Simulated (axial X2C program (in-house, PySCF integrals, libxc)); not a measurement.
# AtB⁺: from the state search to constants

Aim: find the lowest determinant of AtB⁺, scan the bond at several levels and fit the constants, once spin-free and once with spin–orbit coupling.

Computed with an in-house X2C program for linear molecules on PySCF integrals. Level: all-electron X2C, At dyall-cv3z, B dyall-v3z.

All values are calculated.

## (1) Set-up

Contents of task.json:

```json
{"zs": [85, 5], "q": 1, "bas": ["dyall-cv3z", "dyall-v3z"], "levels": ["PBE0", "HF", "B97-3"], "cc": true, "r0": 2.32, "thr": -1.0, "nmax": 90, "npts": 10, "nst": 2, "ntry": 6}
```

Keys: zs atomic numbers; q charge; bas basis sets; levels methods (HF also brings MP2); cc coupled cluster on or off; r0 starting distance in Å; thr threshold in hartree for freezing inner shells (an s shell follows its p shell); nmax most natural virtual spinors; npts points asked for on the curve; nst determinants followed; ntry starts of the search.

Started as:

```
python so2c.py task.json out
```

Spin-free means the one-electron spin-free X2C Hamiltonian; two-component (2c) means X2C with spin–orbit coupling and atomic mean-field two-electron Coulomb and Gaunt terms. Basis: At dyall-cv3z contracted to [12s14p10d5f1g], B dyall-v3z contracted to [7s6p2d1f]; Gaussian nuclei, density fitting. Masses: At 209.987 u, B 11.009 u.

Notation: σ, π±, δ± give the projection m of an orbital's angular momentum (0, ±1, ±2), α and β its spin, Λ and M_S the sums; ω is the projection of a spinor's total angular momentum and Ω the sum. Logs are in hartree.

The results follow Hamiltonian by Hamiltonian and level by level.

## (2) Which state to follow

PBE0 moves the distance from 2.320 Å to 2.113 Å and compares determinants there.

Spin-free determinants:

| ΔE (eV) | state | open shells |
| --- | --- | --- |
| 0.00 | M_S = 1/2, Λ = 0 | beyond closed shells: σα |
| 2.06 | M_S = 1/2, Λ = 1 | beyond closed shells: π+α, π+β, π-α |
| 3.27 | M_S = 3/2, Λ = 0 | beyond closed shells: σα, π+α, π+β, 2 × π-α |
| 3.27 | M_S = 3/2, Λ = 2 | beyond closed shells: σα, 2 × π+α, π+β, π-α |
| 3.52 | M_S = 1/2, Λ = 2 | beyond closed shells: σα, 2 × π+α, π+β, π-β |
| 3.52 | M_S = 1/2, Λ = 1 | beyond closed shells: π+α |
| 4.26 | M_S = 1/2, Λ = 2 | beyond closed shells: σα, π+α, 2 × π+β, π-α |

Two-component determinants:

| ΔE (eV) | state | open shells |
| --- | --- | --- |
| 0.00 | Ω = 1/2 | excess of +ω over −ω: ω = 1/2 |
| 1.42 | Ω = 3/2 | excess of +ω over −ω: ω = 3/2 |
| 2.70 | Ω = 7/2 | excess of +ω over −ω: ω = 1/2, 2 × ω = 3/2 |
| 3.18 | Ω = 3/2 | excess of +ω over −ω: ω = 3/2 |
| 3.31 | Ω = 1/2 | excess of +ω over −ω: 2 × ω = -1/2, ω = 3/2 |
| 3.42 | Ω = 5/2 | excess of +ω over −ω: 2 × ω = 1/2, ω = 3/2 |
| 3.52 | Ω = 5/2 | excess of +ω over −ω: ω = -1/2, 2 × ω = 3/2 |

## (3) PBE0, spin-free

State followed: M_S = 1/2, Λ = 0 (beyond closed shells: σα). The scan is laid around 2.113 Å, a first estimate of the minimum, and this SCF restarts from the orbitals of the search.

Output at 2.113 Å:

```text
spin-free X2C-1e  PBE0
basis functions 190  fitting functions 1084  grid points 5077
iter        total energy     max residual
   1     -22898.087864971     3.86e-05
   2     -22898.087864973     2.33e-05
   3     -22898.087864974     8.38e-06
converged
one-electron -31440.48955434  Coulomb 8860.60744521  exact exchange -104.57555193  xc functional -320.06669925  nuclear repulsion 106.43649533
```

Along the bond, energies from the lowest point:

| R (Å) | E (eV) | μ (D) | HOMO (eV) | LUMO (eV) | iterations |
| --- | --- | --- | --- | --- | --- |
| 1.838 | 0.6399 | 1.72 | -14.96 | -9.77 | 29 |
| 1.923 | 0.2032 | 2.12 | -15.09 | -10.03 | 22 |
| 1.986 | 0.0470 | 2.42 | -15.11 | -10.23 | 21 |
| 2.050 | 0.0000 | 2.73 | -14.92 | -10.43 | 18 |
| 2.113 | 0.0348 | 3.05 | -14.75 | -10.62 | 3 |
| 2.187 | 0.1498 | 3.41 | -14.56 | -10.85 | 18 |
| 2.261 | 0.3184 | 3.78 | -14.38 | -11.05 | 18 |
| 2.356 | 0.5798 | 4.24 | -14.17 | -11.29 | 19 |
| 2.472 | 0.9218 | 4.79 | -13.94 | -11.51 | 20 |
| 2.641 | 1.3890 | 5.60 | -13.63 | -11.69 | 20 |

Dipoles are positive if B is the positive end and refer to the centre of mass.

Outer orbitals at the reference distance:

```
symmetry  occupied  ε (eV)            atomic character
      σα       yes  -28.84   76% At s, 11% B p, 8% B s
      σβ       yes  -28.68   76% At s, 11% B p, 8% B s
      σα       yes  -19.76  51% B s, 38% At p, 6% At s
      σβ       yes  -18.86  46% At p, 37% B s, 7% At s
      σα       yes  -15.29  53% B p, 24% At p, 20% B s
     π+α       yes  -14.81   76% At p, 20% B p, 3% B d
     π-α       yes  -14.81   76% At p, 20% B p, 3% B d
     π+β       yes  -14.75   81% At p, 15% B p, 4% B d
     π-β       yes  -14.75   81% At p, 15% B p, 4% B d
      σβ        no  -10.62  38% B s, 34% B p, 19% At p
     π-α        no   -9.36  73% B p, 18% At p, 6% At d
     π+α        no   -9.36  73% B p, 18% At p, 6% At d
     π-β        no   -8.42  76% B p, 13% At p, 8% At d
```

PBE0 fields in the half plane through the axis: z from -2.4 to 4.5 Å across, distance from the axis 0.15 to 2.25 Å upwards; At lies at z = 0 and B at z = 2.113 Å; the ELF is damped to zero where the density is low.

log10 density (e/bohr³). Ten even steps from '0' (-5.38 ) to '9' (1.99 ):
```
011222333333322222111000
112233344433333322221100
122334444444443333322110
123344555554444444332211
223445555555555444433221
233455666665555555443321
233456677766555555544322
234456789876666865544322
```

ELF. Ten even steps from '0' (0.00 ) to '9' (1.00 ):
```
000001233321100000000000
000013455543210000000000
000135677765432223320000
001256777766544457774000
001356655556666689998400
002466433335677689999810
002454466633782039999940
002454535352780919999950
```

Re = 2.051 Å, ωe = 723 cm⁻¹, ωexe = 4.34 cm⁻¹, Be = 0.383 cm⁻¹, De = 3.22 eV, μ = 2.74 D.

## (4) HF, spin-free

Output at 2.113 Å:

```text
spin-free X2C-1e  HF
basis functions 190  fitting functions 1084  grid points 5077
iter        total energy     max residual
   1     -22891.747821505     6.97e-01
   2     -22891.783338348     1.31e-02
   3     -22891.784912892     4.31e-02
   4     -22891.785613754     9.71e-03
   5     -22891.785705121     2.50e-03
   6     -22891.785718894     1.45e-03
   7     -22891.785721353     1.98e-04
   8     -22891.785722557     5.06e-04
   9     -22891.785723139     3.24e-04
  10     -22891.785723364     5.90e-05
  11     -22891.785723451     9.10e-05
  12     -22891.785723478     5.28e-05
  13     -22891.785723483     9.32e-06
  14     -22891.785723484     5.70e-06
  15     -22891.785723485     4.12e-06
  16     -22891.785723485     7.88e-07
converged
one-electron -31440.98775235  Coulomb 8861.20333708  exact exchange -418.43780355  xc functional 0.00000000  nuclear repulsion 106.43649533
```

Re = 2.068 Å, ωe = 680 cm⁻¹, ωexe = 6.66 cm⁻¹, Be = 0.3766 cm⁻¹, De = 1.86 eV, μ = 3.67 D.

## (5) B97-3, spin-free

The SCF at the reference distance of 2.113 Å:

```text
spin-free X2C-1e  B97-3
basis functions 190  fitting functions 1084  grid points 5077
iter        total energy     max residual
   1     -22897.770298632     1.32e-01
   2     -22897.770883467     3.48e-03
   3     -22897.770887505     2.16e-02
   4     -22897.770973949     1.52e-03
   5     -22897.770984162     4.31e-03
   6     -22897.770989436     4.03e-04
   7     -22897.770989558     1.47e-04
   8     -22897.770989605     5.09e-05
   9     -22897.770989612     1.48e-05
converged
one-electron -31440.97913870  Coulomb 8861.10348335  exact exchange -112.64494268  xc functional -311.68688692  nuclear repulsion 106.43649533
```

Re = 2.057 Å, ωe = 710 cm⁻¹, ωexe = 4.51 cm⁻¹, Be = 0.3809 cm⁻¹, De = 3.02 eV, μ = 2.70 D.

## (6) MP2 and beyond, spin-free

Correlated methods: 9 electrons correlated (frozen shells, counted by type: At 5 s, 4 p, 3 d, 1 f; B 1 s), 211 virtual spinors in MP2, 90 natural virtuals in coupled cluster.

Output of the correlated part at 2.113 Å:

```text
correlated 9  virtual 211  natural virtual 90  E(MP2) -0.173919843  MP2 remainder -0.004306252
iter   CCSD correlation   residual
   1     -0.178554766   1.42e-01
   2     -0.185715264   7.37e-02
   3     -0.189591450   3.63e-02
   4     -0.189983459   1.36e-02
   5     -0.190161818   5.04e-03
   6     -0.190179464   2.18e-03
   7     -0.190181109   9.18e-04
   8     -0.190183130   4.03e-04
   9     -0.190180181   1.93e-04
  10     -0.190181355   8.04e-05
  11     -0.190180876   2.71e-05
  12     -0.190181309   1.28e-05
  13     -0.190181342   6.71e-06
  14     -0.190181389   3.28e-06
  15     -0.190181422   1.39e-06
  16     -0.190181419   5.70e-07
(T) -0.011861401  T1 0.0508  D1 0.0709  max T2 0.066
```

T1 in the output is the amplitude norm over the root of the electron number; divide by √2 for the Lee–Taylor value.

MP2: Re = 2.040 Å, ωe = 785 cm⁻¹, Be = 0.3872 cm⁻¹, De = 2.81 eV.

CCSD: Re = 2.063 Å, ωe = 701 cm⁻¹, Be = 0.3786 cm⁻¹, De = 2.29 eV. T1 at Re = 0.034 (Lee–Taylor, the printed value over √2).

CCSD(T): Re = 2.065 Å, ωe = 713 cm⁻¹, Be = 0.378 cm⁻¹, De = 2.52 eV. T1 at Re = 0.034 (Lee–Taylor, the printed value over √2).

## (7) A higher determinant, spin-free

State: M_S = 1/2, Λ = 1 (beyond closed shells: π+α, π+β, π-α).

Output at the reference distance:

```text
spin-free X2C-1e  PBE0
basis functions 190  fitting functions 1084  grid points 5077
iter        total energy     max residual
   1     -22898.012299366     4.23e-05
   2     -22898.012299392     2.82e-05
   3     -22898.012299400     2.00e-05
   4     -22898.012299403     5.17e-06
converged
one-electron -31437.11697515  Coulomb 8857.31690598  exact exchange -104.57902494  xc functional -320.06970062  nuclear repulsion 106.43649533
```

| R (Å) | E above the lowest PBE0 point (eV) |
| --- | --- |
| 1.838 | 4.400 |
| 1.923 | 3.420 |
| 1.986 | 2.863 |
| 2.050 | 2.428 |
| 2.113 | 2.091 |
| 2.187 | 1.797 |
| 2.261 | 1.588 |
| 2.356 | 1.415 |
| 2.472 | 1.314 |

No constants are quoted: the lowest point is the long end of the scan.

## (8) The spin-free curves together

Energy (eV) of the followed determinant, spin-free, from each level's lowest point:

| R (Å) | PBE0 | HF | MP2 | CCSD | CCSD(T) | B97-3 |
| --- | --- | --- | --- | --- | --- | --- |
| 1.838 | 0.640 | 0.709 | 0.643 | n/a | n/a | 0.659 |
| 1.923 | 0.203 | 0.242 | 0.192 | 0.233 | 0.245 | 0.215 |
| 1.986 | 0.047 | 0.067 | 0.036 | 0.062 | 0.066 | 0.054 |
| 2.050 | 0.000 | 0.000 | 0.000 | 0.000 | 0.000 | 0.000 |
| 2.113 | 0.035 | 0.013 | 0.055 | 0.020 | 0.019 | 0.028 |
| 2.187 | 0.150 | 0.097 | 0.205 | 0.116 | 0.118 | 0.133 |
| 2.261 | 0.318 | 0.226 | 0.413 | 0.262 | 0.272 | 0.291 |
| 2.356 | 0.580 | 0.424 | 0.725 | n/a | n/a | 0.539 |
| 2.472 | 0.922 | 0.671 | 1.113 | n/a | n/a | 0.863 |
| 2.641 | 1.389 | 0.990 | 1.602 | n/a | n/a | 1.304 |

## (9) PBE0, 2c

State followed: Ω = 1/2 (excess of +ω over −ω: ω = 1/2). The scan is laid around 2.113 Å, a first estimate of the minimum, and this SCF restarts from the orbitals of the search.

The SCF at the reference distance of 2.113 Å:

```text
two-component X2C + atomic mean field  PBE0
basis functions 190  fitting functions 1084  grid points 5077
iter        total energy     max residual
   1     -22909.124150634     3.44e-05
   2     -22909.124150634     3.15e-06
converged
one-electron -31426.79320903  Coulomb 8859.01398108  exact exchange -104.58986633  xc functional -320.22011409  nuclear repulsion 106.43649533  atomic mean-field constant -22.97143760
```

Along the bond, energies from the lowest point:

| R (Å) | E (eV) | μ (D) | HOMO (eV) | LUMO (eV) | iterations |
| --- | --- | --- | --- | --- | --- |
| 1.838 | 0.7970 | 1.46 | -14.56 | -9.75 | 33 |
| 1.923 | 0.3139 | 1.81 | -14.49 | -9.97 | 25 |
| 1.986 | 0.1156 | 2.07 | -14.30 | -10.14 | 22 |
| 2.050 | 0.0200 | 2.33 | -14.12 | -10.31 | 20 |
| 2.113 | 0.0000 | 2.59 | -13.96 | -10.47 | 2 |
| 2.187 | 0.0430 | 2.88 | -13.78 | -10.64 | 22 |
| 2.261 | 0.1319 | 3.16 | -13.62 | -10.79 | 19 |
| 2.356 | 0.2813 | 3.53 | -13.43 | -10.94 | 21 |
| 2.472 | 0.4803 | 3.98 | -13.20 | -11.05 | 20 |
| 2.641 | 0.7547 | 4.70 | -12.90 | -11.07 | 21 |

Dipoles are positive if B is the positive end and refer to the centre of mass.

Outer spinors at the reference distance:

```
   ω  occupied  ε (eV)            atomic character     λ mixture
 1/2       yes  -28.79   76% At s, 11% B p, 8% B s        100% σ
-1/2       yes  -28.67   76% At s, 11% B p, 8% B s        100% σ
 1/2       yes  -19.84  47% At p, 42% B s, 6% At s   94% σ, 6% π
-1/2       yes  -19.22  55% At p, 29% B s, 6% At s  90% σ, 10% π
 1/2       yes  -16.37  60% At p, 19% B s, 16% B p  63% π, 37% σ
-1/2       yes  -15.83  72% At p, 12% B s, 10% B p  84% π, 16% σ
 1/2       yes  -14.51  45% B p, 41% At p, 10% B s  69% σ, 31% π
 3/2       yes  -14.03   68% At p, 28% B p, 3% B d        100% π
-3/2       yes  -13.96   75% At p, 20% B p, 4% B d        100% π
-1/2        no  -10.47  38% B p, 34% B s, 21% At p   91% σ, 9% π
-1/2        no   -9.20  79% B p, 12% At p, 7% At d   96% π, 4% σ
 3/2        no   -9.01  65% B p, 26% At p, 6% At d        100% π
 1/2        no   -8.46   81% B p, 8% At d, 8% At p   98% π, 2% σ
```

PBE0 fields in the half plane through the axis: z from -2.4 to 4.5 Å across, distance from the axis 0.15 to 2.25 Å upwards; At lies at z = 0 and B at z = 2.113 Å; the ELF is damped to zero where the density is low.

log10 density (e/bohr³). Ten even steps from '0' (-5.33 ) to '9' (1.99 ):
```
011222333333222222111000
112233334433333322221100
122334444444433333322110
123344455554444444332211
223445555555555444433221
233455666665555555443321
233455677766555555544322
234456789876666865544322
```

ELF. Ten even steps from '0' (0.00 ) to '9' (1.00 ):
```
000001223321000000000000
000013455543210000000000
000135677654322223320000
001246777765444467774000
001356655555566689998400
002466433335677689999810
002454466633682039999940
002454535352670918999950
```

Re = 2.101 Å, ωe = 606 cm⁻¹, ωexe = 6.78 cm⁻¹, Be = 0.3649 cm⁻¹, De = 2.65 eV, μ = 2.54 D.

## (10) HF, 2c

The SCF at the reference distance of 2.113 Å:

```text
two-component X2C + atomic mean field  HF
basis functions 190  fitting functions 1084  grid points 5077
iter        total energy     max residual
   1     -22902.673635550     1.16e+00
   2     -22902.708756936     1.21e-02
   3     -22902.710339619     5.99e-02
   4     -22902.710963535     1.68e-02
   5     -22902.711093438     5.03e-03
   6     -22902.711135824     5.15e-03
   7     -22902.711156677     1.51e-03
   8     -22902.711168963     1.08e-03
   9     -22902.711172944     1.09e-03
  10     -22902.711174179     2.98e-04
  11     -22902.711174660     1.99e-04
  12     -22902.711174891     2.37e-04
  13     -22902.711174986     9.10e-05
  14     -22902.711175040     4.36e-05
  15     -22902.711175072     8.28e-05
  16     -22902.711175087     4.67e-05
  17     -22902.711175091     6.17e-06
  18     -22902.711175091     5.49e-06
  19     -22902.711175091     3.77e-06
  20     -22902.711175092     5.89e-07
converged
one-electron -31427.13014639  Coulomb 8859.44505737  exact exchange -418.49114380  xc functional 0.00000000  nuclear repulsion 106.43649533  atomic mean-field constant -22.97143760
```

Re = 2.134 Å, ωe = 500 cm⁻¹, ωexe = 14.6 cm⁻¹, Be = 0.3537 cm⁻¹, De = 1.32 eV, μ = 3.41 D.

## (11) B97-3, 2c

Output at 2.113 Å:

```text
two-component X2C + atomic mean field  B97-3
basis functions 190  fitting functions 1084  grid points 5077
iter        total energy     max residual
   1     -22908.797127947     1.52e-01
   2     -22908.797680984     3.53e-03
   3     -22908.797686741     2.69e-02
   4     -22908.797775629     1.45e-03
   5     -22908.797783257     4.95e-03
   6     -22908.797788462     4.74e-04
   7     -22908.797788529     1.14e-04
   8     -22908.797788565     5.63e-05
   9     -22908.797788568     6.01e-06
converged
one-electron -31427.28069404  Coulomb 8859.50767069  exact exchange -112.66027071  xc functional -311.82955224  nuclear repulsion 106.43649533  atomic mean-field constant -22.97143760
```

Re = 2.111 Å, ωe = 584 cm⁻¹, ωexe = 7.39 cm⁻¹, Be = 0.3615 cm⁻¹, De = 2.46 eV, μ = 2.49 D.

## (12) Correlated methods, 2c

Correlated methods: 9 electrons correlated (frozen shells, counted by type: At 5 s, 4 p, 3 d, 1 f; B 1 s), 211 virtual spinors in MP2, 90 natural virtuals in coupled cluster.

Output of the correlated part at 2.113 Å:

```text
correlated 9  virtual 211  natural virtual 90  E(MP2) -0.168820544  MP2 remainder -0.004438482
iter   CCSD correlation   residual
   1     -0.175664956   1.29e-01
   2     -0.182673892   6.40e-02
   3     -0.186010458   3.32e-02
   4     -0.186442783   1.34e-02
   5     -0.186644903   5.55e-03
   6     -0.186673379   2.63e-03
   7     -0.186681486   1.10e-03
   8     -0.186684862   4.34e-04
   9     -0.186682790   2.15e-04
  10     -0.186684671   1.01e-04
  11     -0.186683720   4.18e-05
  12     -0.186684333   2.16e-05
  13     -0.186684314   1.20e-05
(T) -0.010504618  T1 0.0456  D1 0.0851  max T2 0.078
```

MP2: Re = 2.079 Å, ωe = 713 cm⁻¹, Be = 0.3728 cm⁻¹, De = 2.19 eV.

CCSD: Re = 2.123 Å, ωe = 560 cm⁻¹, ωexe = 8.85 cm⁻¹, Be = 0.3575 cm⁻¹, De = 1.75 eV. T1 at Re = 0.033 (Lee–Taylor, the printed value over √2).

CCSD(T): Re = 2.121 Å, ωe = 585 cm⁻¹, ωexe = 7.55 cm⁻¹, Be = 0.3584 cm⁻¹, De = 1.96 eV. T1 at Re = 0.032 (Lee–Taylor, the printed value over √2).

## (13) A higher determinant, 2c

State: Ω = 3/2 (excess of +ω over −ω: ω = 3/2).

Output at the reference distance:

```text
two-component X2C + atomic mean field  PBE0
basis functions 190  fitting functions 1084  grid points 5077
iter        total energy     max residual
   1     -22909.072053962     7.05e-05
   2     -22909.072053963     7.33e-06
converged
one-electron -31424.10257884  Coulomb 8856.38765804  exact exchange -104.59453434  xc functional -320.22765656  nuclear repulsion 106.43649533  atomic mean-field constant -22.97143760
```

| R (Å) | E above the lowest PBE0 point (eV) |
| --- | --- |
| 1.838 | 3.757 |
| 1.923 | 2.770 |
| 1.986 | 2.207 |
| 2.050 | 1.764 |
| 2.113 | 1.418 |
| 2.187 | 1.112 |
| 2.261 | 0.891 |
| 2.356 | 0.703 |
| 2.472 | 0.583 |

No constants are quoted: the lowest point is the long end of the scan.

## (14) The 2c curves together

Energy (eV) of the followed determinant, 2c, from each level's lowest point:

| R (Å) | PBE0 | HF | MP2 | CCSD | CCSD(T) | B97-3 |
| --- | --- | --- | --- | --- | --- | --- |
| 1.838 | 0.797 | 0.884 | 0.780 | n/a | n/a | 0.827 |
| 1.923 | 0.314 | 0.371 | 0.286 | 0.365 | 0.372 | 0.336 |
| 1.986 | 0.116 | 0.154 | 0.087 | 0.150 | 0.152 | 0.131 |
| 2.050 | 0.020 | 0.041 | 0.000 | 0.038 | 0.038 | 0.028 |
| 2.113 | 0.000 | 0.000 | 0.001 | 0.000 | 0.000 | 0.000 |
| 2.187 | 0.043 | 0.009 | 0.085 | 0.021 | 0.025 | 0.032 |
| 2.261 | 0.132 | 0.052 | 0.219 | 0.084 | 0.098 | 0.109 |
| 2.356 | 0.281 | 0.127 | 0.416 | 0.196 | 0.225 | 0.242 |
| 2.472 | 0.480 | 0.225 | 0.642 | n/a | n/a | 0.420 |
| 2.641 | 0.755 | 0.365 | 0.913 | n/a | n/a | 0.666 |

The whole job took 3 min on 1 thread of INTEL XEON PLATINUM 8581C at 2.30GHz (Emerald Rapids), shared host; peak memory 0.61 GiB.

## (15) Constants

Lowest determinant that the search found at its distance, spin-free: M_S = 1/2, Λ = 0 (beyond closed shells: σα).

Lowest determinant that the search found at its distance, 2c: Ω = 1/2 (excess of +ω over −ω: ω = 1/2).

| Hamiltonian | level | Re (Å) | ωe (cm⁻¹) | De (eV) | μ (D) |
| --- | --- | --- | --- | --- | --- |
| spin-free | PBE0 | 2.051 | 723 | 3.22 | 2.74 |
| spin-free | HF | 2.068 | 680 | 1.86 | 3.67 |
| spin-free | MP2 | 2.040 | 785 | 2.81 | n/a |
| spin-free | CCSD | 2.063 | 701 | 2.29 | n/a |
| spin-free | CCSD(T) | 2.065 | 713 | 2.52 | n/a |
| spin-free | B97-3 | 2.057 | 710 | 3.02 | 2.70 |
| 2c | PBE0 | 2.101 | 606 | 2.65 | 2.54 |
| 2c | HF | 2.134 | 500 | 1.32 | 3.41 |
| 2c | MP2 | 2.079 | 713 | 2.19 | n/a |
| 2c | CCSD | 2.123 | 560 | 1.75 | n/a |
| 2c | CCSD(T) | 2.121 | 585 | 1.96 | n/a |
| 2c | B97-3 | 2.111 | 584 | 2.46 | 2.49 |

Dipoles are positive if B is the positive end and refer to the centre of mass.

Time per point (s) on 1 thread of INTEL XEON PLATINUM 8581C at 2.30GHz (Emerald Rapids), shared host (2c runs; CCSD comes with the CCSD(T) run); the times are rough: PBE0 1.3, HF 1.1, MP2 1.2, CCSD(T) 4.8, B97-3 1.4.

At CCSD(T), going from spin-free to two-component changes Re by +56 mÅ, ωe by -17.9 %, so spin–orbit coupling matters for this bond. De moves by -0.56 eV; both De rest on single-determinant atoms, which can miss part of an open shell's spin–orbit lowering.

De refers to At + B+, each in the lowest determinant found, which need not be this curve's own limit. Each curve is one determinant whose occupation by symmetry is held fixed; it was picked as the lowest of a PBE0 search that is not exhaustive. De is counted from the lowest determinant-based energies of the atoms at the same level, without counterpoise correction. Density functionals use the spin component along the axis (collinear). Coupled cluster ran in a truncated set of natural virtual spinors; the MP2 energy of the rest was added. With the outer-core shells frozen, correlated bond lengths of heavy atoms tend to come out a few hundredths of an ångström too long. T1 at Re is 0.034 (Lee–Taylor), above the customary mark of 0.02.
